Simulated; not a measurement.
# MgSnO3: the cost of one run

Program: an electronic-structure code. Level of theory: DFT PBE, scalar-relativistic, plane waves, PAW. These are calculated values, not measurements.

## (1) The structure to begin with

The structure is trigonal, space group R-3m (No. 166). The conventional cell has a = 4.321 Å, b = 4.321 Å, c = 15.886 Å, α = 90.00°, β = 90.00°, γ = 120.00°. Mg (site symmetry -3m) has 6 O at 2.16 Å as nearest neighbours. Sn (site symmetry -3m) has 6 O at 2.93 Å as nearest neighbours. Around O (site symmetry 2/m) lie 4 O at 2.16 Å and 2 Mg at 2.16 Å and 2 Sn at 2.93 Å.

Coordinates:

```
Mg Sn O
1.0
     2.16067    1.24746    5.29540
    -2.16067    1.24746    5.29540
     0.00000   -2.49492    5.29540
Mg Sn O
1 1 3
Direct
  0.50000 0.50000 0.50000
  0.00000 0.00000 0.00000
  0.00000 0.00000 0.50000
  0.50000 0.00000 0.00000
  0.00000 0.50000 0.00000
```

Recipe of the guess: random cell by space group and Wyckoff sites (R-3m, No. 166). Lengths come from tabulated atomic sizes and are only a guess.

## (2) The guess as it stands, on a coarse mesh

File input.yaml:

```yaml
crystal:
  lattice:
    - [2.16066506, 1.24746055, 5.29539764]
    - [-2.16066506, 1.24746055, 5.29539764]
    - [0.0, -2.4949211, 5.29539764]
  atoms:
    - { symbol: Mg, position: [0.5, 0.5, 0.5] }
    - { symbol: Sn, position: [0.0, 0.0, 0.0] }
    - { symbol: O, position: [0.0, 0.0, 0.5] }
    - { symbol: O, position: [0.5, 0.0, 0.0] }
    - { symbol: O, position: [0.0, 0.5, 0.0] }
basis:
  ecutwfc: 420
kpoints:
  mp_grid: { grid: [6, 6, 6] }
hamiltonian:
  xc: pbe
scf:
  occupations: { method: gaussian, width: 0.1 }
  lower_state_search: "off"
output:
  forces: true
  stress: true
  eigenvalues: true
```

Launch:

```sh
dft run input.yaml --threads 1 --pin off --max-ram 2560MiB --backend cpu --events-out ev --progress --plain --runs-dir out
```

What time and memory should one allow on 1 thread of Arm Neoverse V2, shared host?

About 4.1 s, with a peak of 0.38 GiB.
